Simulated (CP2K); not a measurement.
# GFN1-xTB run of MnN2H4 (Mn(NH2)2)

Aim: the energy change on altering one bond length of MnN2H4 (Mn(NH2)2) at GFN1-xTB, from 2 runs. 

The results are computed with CP2K 2026.2.

6 further runs of the same task are left out: 3 that didn't finish, 3 set aside as unsound or not needed.

## 1. The system as given

MnN2H4 has 7 atoms, charge 0, and is taken as a sextet. As SMILES, `[NH2][Mn][NH2]`. The shape comes from GFN2-xTB, which is rough for such elements, and wasn't checked as a minimum. This is one conformer, not always the lowest.

Bond lengths: Mn1–N2 1.921 Å, Mn1–N5 1.920 Å, N2–H3 1.018 Å, N2–H4 1.017 Å, N5–H6 1.017 Å, N5–H7 1.018 Å. Angles: N2–Mn1–N5 115.5°, Mn1–N2–H3 130.7°, Mn1–N2–H4 123.7°, Mn1–N5–H6 122.2°, Mn1–N5–H7 132.4°, H3–N2–H4 105.6°, H6–N5–H7 105.4°.

## 2. Energy and forces at GFN1-xTB

Contents of molecule.xyz:

```xyz
7

Mn     0.587560    -0.861300    -0.020000
N      0.049940    -0.030170     1.626050
H     -0.516000     0.798480     1.797990
H      0.304440    -0.382620     2.545760
N     -0.028320    -0.000360    -1.621710
H      0.194520    -0.356020    -2.548090
H     -0.592150     0.831990    -1.780000
```

Contents of mol.inp:

```
&GLOBAL
 PROJECT_NAME mol
 RUN_TYPE ENERGY_FORCE
 PRINT_LEVEL MEDIUM
&END

&FORCE_EVAL
 METHOD QS
 &DFT
  MULTIPLICITY 6
  UKS T
  &QS
   METHOD XTB
   EPS_DEFAULT 1.0E-10
   &XTB
    GFN_TYPE 1
    CHECK_ATOMIC_CHARGES F
   &END
  &END
  &POISSON
   PERIODIC NONE
   POISSON_SOLVER ANALYTIC
  &END
  ! SCF settings
  &SCF
   SCF_GUESS ATOMIC
   EPS_SCF 1.0E-06
   MAX_SCF 40
   &OT
    MINIMIZER CG
    PRECONDITIONER FULL_SINGLE_INVERSE
   &END
   &OUTER_SCF
    EPS_SCF 1.0E-06
    MAX_SCF 10
   &END
  &END
  ! extra output
  &PRINT
   &MOMENTS
    PERIODIC F
    REFERENCE COM
    MAX_MOMENT 1
   &END
   &MO_CUBES
    NLUMO 3
    NHOMO -1
    WRITE_CUBE F
   &END
   &HIRSHFELD OFF
   &END
  &END
 &END
 ! structure
 &SUBSYS
  ! box in angstrom
  &CELL
   ABC 11.2 11.7 15.1
   PERIODIC NONE
  &END
  &TOPOLOGY
   COORD_FILE_NAME molecule.xyz
   COORD_FILE_FORMAT XYZ
   &CENTER_COORDINATES
   &END
  &END
 &END
 &PRINT
  &FORCES ON
  &END
 &END
&END
```

Started as:

```sh
$ OMP_NUM_THREADS=1 cp2k.psmp -i mol.inp -o mol.out
```

The program printed:

```text
CP2K| version string:                                       CP2K version 2026.2
 CP2K| Input file name                                                   mol.inp

 GLOBAL| Basis set file name                                           BASIS_SET
 GLOBAL| Potential file name                                           POTENTIAL
 GLOBAL| Coordinate file name                                       molecule.xyz
 GLOBAL| Method name                                                        CP2K
 GLOBAL| Project name                                                        mol
 GLOBAL| Run type                                                   ENERGY_FORCE
 GLOBAL| FFT library                                                       FFTW3
 GLOBAL| Diagonalization library                                       ScaLAPACK
 GLOBAL| Global print level                                               MEDIUM
 GLOBAL| Total number of message passing processes                             1
 GLOBAL| Number of threads for this process                                    1
 GLOBAL| CPU model name                                                  UNKNOWN

 CELL| Volume [angstrom^3]:                                          1978.704000
 CELL| Vector a [angstrom]:      11.200     0.000     0.000   |a| =    11.200000
 CELL| Vector b [angstrom]:       0.000    11.700     0.000   |b| =    11.700000
 CELL| Vector c [angstrom]:       0.000     0.000    15.100   |c| =    15.100000
 CELL| Angle (b,c), alpha [degree]:                                    90.000000
 CELL| Angle (a,c), beta  [degree]:                                    90.000000
 CELL| Angle (a,b), gamma [degree]:                                    90.000000
 CELL| Numerically orthorhombic:                                             YES
 CELL| Periodicity                                                          NONE

 GENERATE|  Preliminary Number of Bonds generated:                             0
 GENERATE|  Achieved consistency in connectivity generation.

 xTB| Parameter file                                             xTB1_parameters
 xTB| Basis expansion STO-NG                                                   6
 xTB| Basis expansion STO-NG for Hydrogen                                      4
 xTB| Repulsive pair potential accuracy                               0.1000E-09
 xTB| Repulsive enhancement factor                                      0.000000
 xTB| Halogen interaction potential                                            T
 xTB| Halogen interaction potential cutoff radius                         20.000
 xTB| Nonbonded interactions                                                   F
 xTB| vdW potential type:                                              DFTD3(BJ)
 xTB| D3 Dispersion: Parameter                                         dftd3.dat
 xTB| Huckel constants ks kp kd                        1.850     2.250     2.000
 xTB| Huckel constants ksp k2sh                                  2.080     2.850
 xTB| Mataga-Nishimoto exponent                                            2.000
 xTB| Repulsion potential exponent                                         1.500
 xTB| Coordination number scaling kcn(s) kcn(p) kc     0.006    -0.003    -0.005
 xTB| Electronegativity scaling                                           -0.007
 xTB| Halogen potential scaling kxr kx2                          1.300     0.440
 xTB| SCC mixer:                                                       AUTO
 xTB| tblite accuracy:                                                 1.000E+00
 xTB| tblite SCC mixer damping:                                            0.400
 xTB| tblite SCC mixer iterations:                                           250
 xTB| tblite SCC mixer memory:                                               250
 xTB| tblite SCC mixer solver:                                         GVD
 xTB| tblite SCC mixer omega0:                                         1.000E-02
 xTB| tblite SCC mixer min weight:                                     1.000E+00
 xTB| tblite SCC mixer max weight:                                     1.000E+05
 xTB| tblite SCC mixer weight factor:                                  1.000E-02

 vdW POTENTIAL|                                                   Pair Potential
 vdW POTENTIAL|          DFT-D3 (Version 3.1)
 vdW POTENTIAL|          Potential Form: S. Grimme et al, JCP 132: 154104 (2010)
 vdW POTENTIAL|          BJ Damping: S. Grimme et al, JCC 32: 1456 (2011)
 vdW POTENTIAL|          Cutoff Radius [Bohr]:                             15.00
 vdW POTENTIAL|          s6 Scaling Factor:                               1.0000
 vdW POTENTIAL|          a1 Damping Factor:                               0.6300
 vdW POTENTIAL|          s8 Scaling Factor:                               2.4000
 vdW POTENTIAL|          a2 Damping Factor:                               5.0000
 vdW POTENTIAL|          Cutoff for CN calculation:                   0.1000E-05

 ATOMIC KIND INFORMATION

  1. Atomic kind: Mn                                    Number of atoms:       1

     Orbital Basis Set                                          Manganese_STO-6G

       Number of orbital shell sets:                                           3
       Number of orbital shells:                                               3
       Number of primitive Cartesian functions:                               18
       Number of Cartesian basis functions:                                   10
       Number of spherical basis functions:                                    9
       Norm type:                                                              2

[... 116 lines left out ...]
  Precond_solver : DEFAULT
  Line search    : 2PNT                : 2 energies, one gradient
  stepsize       :    0.08000000                  energy_gap     :    0.08000000
  eps_taylor     :   0.10000E-15                  max_taylor     :             4
  ----------------------------------- OT ---------------------------------------

  Step     Update method      Time    Convergence         Total energy    Change
  ------------------------------------------------------------------------------
     1 OT CG       0.80E-01    0.0     0.13368383       -10.2258055449 -1.02E+01
     - OT LS       0.12E+00    0.0                      -10.7245775792
     2 OT CG       0.12E+00    0.0     0.15594557       -10.5412134171 -3.15E-01
[... 53 lines of this table left out ...]
    29 OT CG       0.14E+00    0.0     0.00000090       -10.7735888156 -6.75E-11

  *** SCF run converged in    29 steps ***

  Core Hamiltonian energy:                                    -10.91763007315735
  Repulsive potential energy:                                   0.07732961617622
  Electronic energy:                                            0.06797606407609
  DFTB3 3rd order energy:                                       0.00022784704870
  Dispersion energy:                                           -0.00149226977112
  Correction for halogen bonding:                               0.00000000000000

  Total energy:                                               -10.77358881562746

  outer SCF iter =    1 RMS gradient =   0.90E-06 energy =        -10.7735888156
  outer SCF loop converged in   1 iterations or   57 steps

 MULLIKEN POPULATION ANALYSIS

 # Atom  Element  Kind  Atomic population (alpha,beta)   Net charge  Spin moment
      1   Mn         1           5.482406     1.074182     0.443411     4.408224
      2   N          2           2.944057     2.666021    -0.610079     0.278036
      5   N          2           2.944463     2.665955    -0.610417     0.278508
      3   H          3           0.402196     0.396049     0.201755     0.006147
      4   H          3           0.412304     0.400790     0.186906     0.011515
      6   H          3           0.412560     0.401248     0.186192     0.011312
      7   H          3           0.402013     0.395755     0.202231     0.006258
 # Total charge and spin        13.000000     8.000000     0.000000

 TB_DIPOLE| Dipole type                                             non-periodic
 TB_DIPOLE| Ref. Point [Bohr]      11.28131820      10.06483534      14.24742662
 TB_DIPOLE| Moment [a.u.]           0.22036700      -0.32453101      -0.01285036
 TB_DIPOLE| Moment [Debye]          0.56011700      -0.82487548      -0.03266236
 TB_DIPOLE| Derivative [a.u.]       0.00000000       0.00000000       0.00000000

 -------------------------------------------------------------------------------
 ----                             MULTIGRID INFO                            ----
 -------------------------------------------------------------------------------
 total grid count     :          2162              cutoff [a.u.]            1.00

 PW_GRID| Information for grid number                                          2
 PW_GRID| Cutoff [a.u.]                                                      1.0
 PW_GRID| spherical cutoff:                                                   NO
 PW_GRID|   Bounds   1             -4       4                Points:           9
 PW_GRID|   Bounds   2             -4       4                Points:           9
 PW_GRID|   Bounds   3             -7       7                Points:          15
 PW_GRID| Volume element (a.u.^3)   10.99         Volume (a.u.^3)     13352.9566
 PW_GRID| Grid span                                                    FULLSPACE

 POISSON| Solver                                                        ANALYTIC
 POISSON| Periodicity                                                       NONE

  Eigenvalues of the occupied subspace spin            1
 ---------------------------------------------
      -0.70902776     -0.70880303     -0.51476614     -0.51202535
      -0.46411214     -0.45207983     -0.39083720     -0.38623225
      -0.35306000     -0.34764599     -0.34497356     -0.33001968
      -0.32697661
 Fermi Energy [eV] :   -8.897486

  Eigenvalues of the occupied subspace spin            2
 ---------------------------------------------
      -0.70902776     -0.70880303     -0.51476614     -0.51202535
      -0.46411214     -0.45207983     -0.39083720     -0.38623225
 Fermi Energy [eV] :  -10.509914

 ENERGY| Total FORCE_EVAL ( QS ) energy [hartree]            -10.773588815616653

 FORCES| Atomic forces [hartree/bohr]
 FORCES|   Atom     x               y               z               |f|
 FORCES|      1 -2.17453708E-02  3.19267193E-02  1.22236931E-03   3.86480367E-02
 FORCES|      2  6.97999964E-03 -1.04455477E-02 -1.92479238E-03   1.27096298E-02
 FORCES|      3  4.53813040E-03 -6.76924343E-03 -7.49366212E-03   1.10712355E-02
[... 4 lines of this table left out ...]
 FORCES| Sum    -3.29597460E-17  2.51534904E-17  2.41993925E-16
 FORCES| Total atomic force                                       2.45520066E-16

 MEMORY| Estimated peak process memory [MiB]                                 152

 -------------------------------------------------------------------------------
 ----                             MULTIGRID INFO                            ----
 -------------------------------------------------------------------------------
 total grid count     :          6559              cutoff [a.u.]            1.00

 -------------------------------------------------------------------------------
 -                                                                             -
 -                                T I M I N G                                  -
 -                                                                             -
 -------------------------------------------------------------------------------
 SUBROUTINE                       CALLS  ASD         SELF TIME        TOTAL TIME
                                MAXIMUM       AVERAGE  MAXIMUM  AVERAGE  MAXIMUM
 CP2K                                 1  1.0    0.006    0.006    0.926    0.926
 qs_forces                            1  2.0    0.000    0.000    0.810    0.810
 qs_energies                          1  3.0    0.000    0.000    0.807    0.807
 scf_env_do_scf                       1  4.0    0.000    0.000    0.793    0.793
 scf_env_do_scf_inner_loop           57  5.0    0.003    0.003    0.767    0.767
 qs_scf_new_mos                      57  6.0    0.000    0.000    0.726    0.726
 qs_scf_loop_do_ot                   57  7.0    0.000    0.000    0.726    0.726
 ot_scf_mini                         57  8.0    0.001    0.001    0.678    0.678
 dbcsr_multiply_generic            1682 10.8    0.042    0.042    0.637    0.637
 ot_mini                             57  9.0    0.000    0.000    0.327    0.327
 qs_ot_get_derivative                58 10.0    0.000    0.000    0.293    0.293
 make_m2s                          3364 11.8    0.019    0.019    0.259    0.259
 qs_ot_get_p                        116  9.0    0.001    0.001    0.225    0.225
 qs_ot_get_derivative_diag           56 11.0    0.001    0.001    0.223    0.223
 multiply_cannon                   1682 11.8    0.106    0.106    0.181    0.181
 -------------------------------------------------------------------------------

 -------------------------------------------------------------------------------
```

It took 1.3 s on 1 thread of Arm Neoverse N1, shared host; peak memory 0.15 GiB.

[end of part 1 of 2]
